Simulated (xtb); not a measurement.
**CH6NOSi− (SMILES CO[SiH-]N): levels of theory compared**

Wanted: a comparison of 3 runs (GFN2-xTB, GFN0-xTB, GFN1-xTB) of CH6NOSi−. 

The results are computed with xtb 6.7.1.

7 further runs of the same task are left out: 6 that didn't finish, 1 set aside as unsound or not needed.

### Step 1. Starting point

CH6NOSi− has 10 atoms, charge -1, and is taken as a singlet. SMILES: `CO[SiH-]N`. The coordinates come from a GFN2-xTB relaxation. This is one conformer, not always the lowest.

Bond lengths: C1–O2 1.349 Å, O2–Si3 1.748 Å, Si3–N4 1.794 Å, C1–H5 1.104 Å, C1–H6 1.109 Å, C1–H7 1.105 Å, Si3–H8 1.526 Å, N4–H9 1.014 Å, N4–H10 1.023 Å. Some angles: C1–O2–Si3 115.8°, O2–Si3–N4 100.3°, O2–C1–H5 112.6°, O2–C1–H6 112.0°, O2–C1–H7 110.2°, O2–Si3–H8 90.8°, N4–Si3–H8 103.7°, Si3–N4–H9 111.6°, Si3–N4–H10 114.2°, H5–C1–H6 106.6°.

### Step 2. Energy and forces at GFN2-xTB (run 1)

geom.xyz reads:

```xyz
10
CH6NOSi
C      0.16989000     1.49023000     0.51586000
O     -0.11490000     0.28296000     1.04546000
Si    -1.05687000    -0.78731000     0.03495000
N      0.16705000    -1.21790000    -1.20418000
H      0.68923000     1.41631000    -0.45608000
H     -0.74365000     2.09343000     0.34082000
H      0.82128000     2.06344000     1.20019000
H     -0.93643000    -1.90506000     1.06751000
H     -0.09917000    -2.05165000    -1.71691000
H      1.10356000    -1.38445000    -0.82762000
```

On the command line:

```bash
xtb --gfn 2 --grad --json -c -1 -- geom.xyz > xtb.out 2> xtb.err
```

Log:

```text
* xtb version 6.7.1
[...]
          :  # basis functions                  28          :
[...]
          :  # electrons                        26          :
[...]
          :  Hamiltonian                  GFN2-xTB          :
[...]
          :  net charge                         -1          :
          :  unpaired electrons                  0          :
[...]
   *** convergence criteria satisfied after 11 iterations ***
[...]
         ::                     SUMMARY                     ::
         :::::::::::::::::::::::::::::::::::::::::::::::::::::
         :: total energy             -14.075131660355 Eh    ::
         :: gradient norm              0.000830350669 Eh/a0 ::
         :: HOMO-LUMO gap              4.044615183880 eV    ::
         ::.................................................::
         :: SCC energy               -14.186400727530 Eh    ::
         :: -> isotropic ES            0.176315641128 Eh    ::
         :: -> anisotropic ES         -0.016325566942 Eh    ::
         :: -> anisotropic XC         -0.012316858691 Eh    ::
         :: -> dispersion             -0.006897708706 Eh    ::
         :: repulsion energy           0.111269067175 Eh    ::
         :: add. restraining           0.000000000000 Eh    ::
         :: total charge              -1.000000000000 e     ::
         :::::::::::::::::::::::::::::::::::::::::::::::::::::
[...]
        13        2.0000           -0.0675838              -1.8390 (HOMO)
        14                          0.0810531               2.2056 (LUMO)
[...]
          | TOTAL ENERGY              -14.075131660355 Eh   |
          | GRADIENT NORM               0.000830350669 Eh/α |
          | HOMO-LUMO GAP               4.044615183880 eV   |
           -------------------------------------------------
[...]
```

Standard error:

```text
normal termination of xtb
```

Wall time 0.035 s (1 thread of Intel Xeon Platinum 8559C (Emerald Rapids), shared host).

### Step 3. Energy and forces at GFN0-xTB (run 2)

struc.xyz reads:

```xyz
10

C      0.169890     1.490230     0.515860
O     -0.114900     0.282960     1.045460
Si    -1.056870    -0.787310     0.034950
N      0.167050    -1.217900    -1.204180
H      0.689230     1.416310    -0.456080
H     -0.743650     2.093430     0.340820
H      0.821280     2.063440     1.200190
H     -0.936430    -1.905060     1.067510
H     -0.099170    -2.051650    -1.716910
H      1.103560    -1.384450    -0.827620
```

On the command line:

```bash
xtb struc.xyz --grad --gfn 0 --chrg -1 | tee struc.out
```

Log:

```text
* xtb version 6.7.1
[...]
          :  # basis functions                  34          :
[...]
          :  # electrons                        26          :
[...]
 Zeroth order Hamiltonian       ...        0 min,  0.000 sec ( 11.614%)
[...]
         ::                     SUMMARY                     ::
         :::::::::::::::::::::::::::::::::::::::::::::::::::::
         :: total energy             -14.800900979307 Eh    ::
         :: gradient norm              0.083293047402 Eh/a0 ::
         :: HOMO-LUMO gap              2.704329458802 eV    ::
         ::.................................................::
         :: H0 energy                -13.640985090510 Eh    ::
         :: repulsion energy           0.123092430745 Eh    ::
         :: electrostat energy        -1.269542077220 Eh    ::
         :: -> Gsolv                   0.000000000000 Eh    ::
         ::    -> Gsasa                0.000000000000 Eh    ::
         ::    -> Gshift               0.000000000000 Eh    ::
         :: dispersion energy         -0.002766589597 Eh    ::
         :: short-range corr.         -0.010699652724 Eh    ::
         :: add. restraining           0.000000000000 Eh    ::
         :: total charge              -1.000000000000 e     ::
         :::::::::::::::::::::::::::::::::::::::::::::::::::::
[...]
        13        2.0000           -0.3398773              -9.2485 (HOMO)
        14                         -0.2404951              -6.5442 (LUMO)
[...]
          | TOTAL ENERGY              -14.800900979307 Eh   |
          | GRADIENT NORM               0.083293047402 Eh/α |
          | HOMO-LUMO GAP               2.704329458802 eV   |
           -------------------------------------------------
[...]
```

Standard error:

```text
normal termination of xtb
```

Wall time 0.035 s (1 thread of Intel Xeon Platinum 8559C (Emerald Rapids), shared host).

### Step 4. Energy and forces at GFN1-xTB (run 3)

xtb.inp reads:

```
$chrg -1
$spin 0
$end
```

mol.xyz reads:

```xyz
10
start
C      0.16989000     1.49023000     0.51586000
O     -0.11490000     0.28296000     1.04546000
Si    -1.05687000    -0.78731000     0.03495000
N      0.16705000    -1.21790000    -1.20418000
H      0.68923000     1.41631000    -0.45608000
H     -0.74365000     2.09343000     0.34082000
H      0.82128000     2.06344000     1.20019000
H     -0.93643000    -1.90506000     1.06751000
H     -0.09917000    -2.05165000    -1.71691000
H      1.10356000    -1.38445000    -0.82762000
```

On the command line:

```bash
xtb mol.xyz --input xtb.inp --grad --json --gfn 1 > run.log
```

Log:

```text
* xtb version 6.7.1
[...]
          :  # basis functions                  34          :
[...]
          :  # electrons                        26          :
[...]
          :  Hamiltonian                  GFN1-xTB          :
[...]
          :  net charge                         -1          :
          :  unpaired electrons                  0          :
[...]
   *** convergence criteria satisfied after 10 iterations ***
[...]
         ::                     SUMMARY                     ::
         :::::::::::::::::::::::::::::::::::::::::::::::::::::
         :: total energy             -15.330132155450 Eh    ::
         :: gradient norm              0.065507505261 Eh/a0 ::
         :: HOMO-LUMO gap              4.115066996446 eV    ::
         ::.................................................::
         :: SCC energy               -15.440447251712 Eh    ::
         :: -> electrostatic           0.167223477373 Eh    ::
         :: repulsion energy           0.113211073344 Eh    ::
         :: dispersion energy         -0.002895977082 Eh    ::
         :: halogen bond corr.         0.000000000000 Eh    ::
         :: add. restraining           0.000000000000 Eh    ::
         :: total charge              -1.000000000000 e     ::
         :::::::::::::::::::::::::::::::::::::::::::::::::::::
[...]
        13        2.0000           -0.1337001              -3.6382 (HOMO)
        14                          0.0175258               0.4769 (LUMO)
[...]
          | TOTAL ENERGY              -15.330132155450 Eh   |
          | GRADIENT NORM               0.065507505261 Eh/α |
          | HOMO-LUMO GAP               4.115066996446 eV   |
           -------------------------------------------------
[...]
```

Standard error:

```text
normal termination of xtb
```

Wall time 0.034 s (1 thread of Intel Xeon Platinum 8559C (Emerald Rapids), shared host).

### Step 5. Overview of the runs

```tsv
run	level	energy (Eh)	HOMO energy (eV)	LUMO energy (eV)	HOMO–LUMO gap (eV)	wall time
1	GFN2-xTB	-14.075132	-1.84	2.21	4.04	0.035 s
2	GFN0-xTB	-14.800901	-9.25	-6.54	2.70	0.035 s
3	GFN1-xTB	-15.330132	-3.64	0.48	4.12	0.034 s
```

### Step 6. Summary of results

| quantity | value |
| --- | --- |
| run 3: total energy | -15.33013 Eh |
| run 3: HOMO energy | -3.64 eV |
| run 3: LUMO energy | 0.48 eV |
| run 3: HOMO–LUMO gap | 4.12 eV |
| run 3: dispersion energy | -7.60 kJ/mol |
| run 3: largest force on an atom | 2.083 eV/Å |

What this shows: The HOMO–LUMO gap runs from 2.70 eV (GFN0-xTB) to 4.12 eV (GFN1-xTB). Force-field and semi-empirical energies have zeros of their own, so their totals don't compare. All runs together took 0.1 s, the longest 0.035 s.
